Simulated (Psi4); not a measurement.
# AlSiNH6O (SMILES O[SiH2][NH][AlH2]): CCSD/6-31G(d) (spherical functions)

What is the energy change on altering one bond length of AlSiNH6O at CCSD/6-31G* (spherical functions)? 

Program for the calculation: Psi4 1.11.

3 further runs of the same task are left out: 3 set aside as unsound or not needed.

### Step 1. The molecule

AlSiNH6O has 10 atoms, charge 0, and is taken as a singlet. As SMILES, `O[SiH2][NH][AlH2]`. The coordinates come from a PBE0-D4/def2-TZVP relaxation. This is one conformer, not always the lowest.

Bond lengths: O1–Si2 1.650 Å, Si2–N3 1.711 Å, N3–Al4 1.785 Å, O1–H5 0.958 Å, Si2–H6 1.486 Å, Si2–H7 1.491 Å, N3–H8 1.013 Å, Al4–H9 1.580 Å, Al4–H10 1.583 Å. Some angles: O1–Si2–N3 109.6°, Si2–N3–Al4 128.8°, O1–Si2–H6 111.3°, O1–Si2–H7 107.7°, N3–Si2–H6 106.5°, N3–Si2–H7 112.1°, Si2–O1–H5 117.1°, Si2–N3–H8 114.7°, Al4–N3–H8 116.5°, N3–Al4–H9 118.3°.

### Step 2. A single-point energy at CCSD/6-31G(d) (spherical functions)

input.dat reads:

```
memory 2.2 GB

molecule {
  O     -1.817400    -0.693800    -1.056500
  Si    -0.576600     0.373900    -0.851600
  N      0.693300    -0.382300     0.009600
  Al     1.233300    -0.094800     1.686300
  H     -2.399800    -0.547900    -1.803100
  H     -1.000200     1.543800    -0.039500
  H     -0.142800     0.831300    -2.203200
  H      1.159400    -1.127800    -0.493000
  H      0.508400     1.030600     2.525200
  H      2.425400    -0.984200     2.228700
  symmetry c1
  no_reorient
  no_com
}

set {
  puream true
  e_convergence 1e-09
  d_convergence 1e-08
  scf_type pk
  num_frozen_docc 12
}

e = energy('ccsd/6-31G*')
```

On the command line:

```console
$ psi4 -i input.dat -o output.dat -n 1
```

output.dat:

```text
[...]
  Running in c1 symmetry.
[...]
  Nuclear repulsion =  207.762866418243419
[...]
  Multiplicity = 1
[...]
  Nalpha       = 24
  Nbeta        = 24
[...]
    Number of basis functions: 76
[...]
   @RHF iter   1:  -663.53983048456905   -1.00493e+00   7.95545e-03 ADIIS/DIIS
[...]
   @RHF iter  11:  -663.70995896959312   -7.61702e-12   6.84268e-09 DIIS
[...]
    Orbital Energies [Eh]
    ---------------------
    Doubly Occupied:
       1A    -68.786964     2A    -58.455199     3A    -20.551169
       4A    -15.527396     5A     -6.140909     6A     -4.882985
       7A     -4.247710     8A     -4.247267     9A     -4.246906
      10A     -3.198053    11A     -3.195596    12A     -3.194869
      13A     -1.332672    14A     -1.106652    15A     -0.741417
      16A     -0.652909    17A     -0.618543    18A     -0.570213
      19A     -0.536075    20A     -0.509554    21A     -0.470076
      22A     -0.449250    23A     -0.425889    24A     -0.408261
[...]
  @RHF Final Energy:  -663.70995896959312
   => Energetics <=
    Nuclear Repulsion Energy =            207.7628664182434193
    One-Electron Energy =               -1333.9525775820598028
    Two-Electron Energy =                 462.4797521942232379
    Total Energy =                       -663.7099589695931172
[...]
 Multipole Moments:
 ------------------------------------------------------------------------------------
     Multipole            Electronic (a.u.)      Nuclear  (a.u.)        Total (a.u.)
 ------------------------------------------------------------------------------------
 L = 1.  Multiply by 2.5417464519 to convert [e a0] to [Debye]
 Dipole X            :          2.2816425           -2.2208061            0.0608364
 Dipole Y            :          6.5786195           -6.5734123            0.0052072
 Dipole Z            :         -4.0204951            3.4578209           -0.5626742
 Magnitude           :                                                    0.5659774
[...]
      * MP2 total energy                      = -664.180919041971151
[...]
      * CCSD total energy                     = -664.218261244987161
[...]
```

Wall time 8.1 s (1 thread of Intel Xeon 6975P-C (Granite Rapids), shared host); peak memory 0.41 GiB.

### Step 3. The distorted shape, same level

alh6nosi.xyz reads:

```xyz
10
AlH6NOSi
O     -1.957252    -0.470114    -0.905696
Si    -0.716452     0.597586    -0.700796
N      0.553448    -0.158614     0.160404
Al     1.093448     0.128886     1.837104
H     -2.539652    -0.324214    -1.652296
H     -1.140052     1.767486     0.111304
H     -0.282652     1.054986    -2.052396
H      1.159400    -1.127800    -0.493000
H      0.368548     1.254286     2.676004
H      2.285548    -0.760514     2.379504
```

alh6nosi_ase.py reads:

```python
import numpy as np
from ase.calculators.psi4 import Psi4
from ase.io import read

a = read('alh6nosi.xyz')
calc = Psi4(atoms=a, method='ccsd', basis='6-31G*', memory='2200MB', num_threads=1, charge=0, multiplicity=1, label='alh6nosi')
calc.psi4.set_options({'puream': True, 'e_convergence': 1e-09, 'd_convergence': 1e-08, 'scf_type': 'pk', 'num_frozen_docc': 12})
a.calc = calc

print(f'energy: {a.get_potential_energy():.6f} eV')
```

On the command line:

```console
$ python alh6nosi_ase.py
```

alh6nosi.dat:

```text
[...]
  Running in c1 symmetry.
[...]
  Nuclear repulsion =  206.269179617026509
[...]
  Multiplicity = 1
[...]
  Nalpha       = 24
  Nbeta        = 24
[...]
    Number of basis functions: 76
[...]
   @RHF iter   1:  -663.47701682449235   -1.14489e+00   8.03534e-03 ADIIS/DIIS
[...]
   @RHF iter  12:  -663.66119103546350   -1.70530e-12   2.73007e-09 DIIS
[...]
    Orbital Energies [Eh]
    ---------------------
    Doubly Occupied:
       1A    -68.787237     2A    -58.455505     3A    -20.550166
       4A    -15.554280     5A     -6.140981     6A     -4.882990
       7A     -4.247818     8A     -4.247336     9A     -4.246968
      10A     -3.198081    11A     -3.195654    12A     -3.194848
      13A     -1.331654    14A     -1.068120    15A     -0.733764
      16A     -0.640803    17A     -0.585697    18A     -0.561739
      19A     -0.527295    20A     -0.504321    21A     -0.468815
      22A     -0.445008    23A     -0.424106    24A     -0.406870
[...]
  @RHF Final Energy:  -663.66119103546350
   => Energetics <=
    Nuclear Repulsion Energy =            206.2691796170265093
    One-Electron Energy =               -1331.0606291349813546
    Two-Electron Energy =                 461.1302584824913424
    Total Energy =                       -663.6611910354633892
[...]
 Multipole Moments:
 ------------------------------------------------------------------------------------
     Multipole            Electronic (a.u.)      Nuclear  (a.u.)        Total (a.u.)
 ------------------------------------------------------------------------------------
 L = 1.  Multiply by 2.5417464519 to convert [e a0] to [Debye]
 Dipole X            :          0.5104799           -0.4411407            0.0693392
 Dipole Y            :         -1.0108518            0.9994667           -0.0113852
 Dipole Z            :          1.2066053           -1.7853665           -0.5787613
 Magnitude           :                                                    0.5830113
[...]
      * MP2 total energy                      = -664.140548397094108
[...]
      * CCSD total energy                     = -664.178944613070144
```

Standard output:

```text
energy: -18073.229651 eV
```

Wall time 7.8 s (1 thread of Intel Xeon 6975P-C (Granite Rapids), shared host); peak memory 0.41 GiB.

### Step 4. Outcome

Level: CCSD/6-31G* (spherical functions), 12 core orbitals frozen.

```
                                                         quantity          value
                                        first shape: total energy  -664.21826 Eh
                 first shape: HOMO energy (Hartree–Fock orbitals)      -11.11 eV
                 first shape: LUMO energy (Hartree–Fock orbitals)        1.85 eV
               first shape: HOMO–LUMO gap (Hartree–Fock orbitals)       12.96 eV
        first shape: correlation energy (12 core orbitals frozen)     -508.3 mEh
                                       first shape: T1 diagnostic          0.014
                                    distorted shape: total energy  -664.17894 Eh
             distorted shape: HOMO energy (Hartree–Fock orbitals)      -11.07 eV
             distorted shape: LUMO energy (Hartree–Fock orbitals)        1.88 eV
           distorted shape: HOMO–LUMO gap (Hartree–Fock orbitals)       12.95 eV
    distorted shape: correlation energy (12 core orbitals frozen)     -517.8 mEh
                                   distorted shape: T1 diagnostic          0.015
energy change with the N3–H8 bond stretched from 1.013 to 1.317 Å       1.070 eV
```

What this shows: With the N3–H8 bond stretched from 1.013 to 1.317 Å the energy rises by 1.07 eV (25 kcal/mol). The first shape isn't relaxed at this level, so the change isn't measured from a minimum.
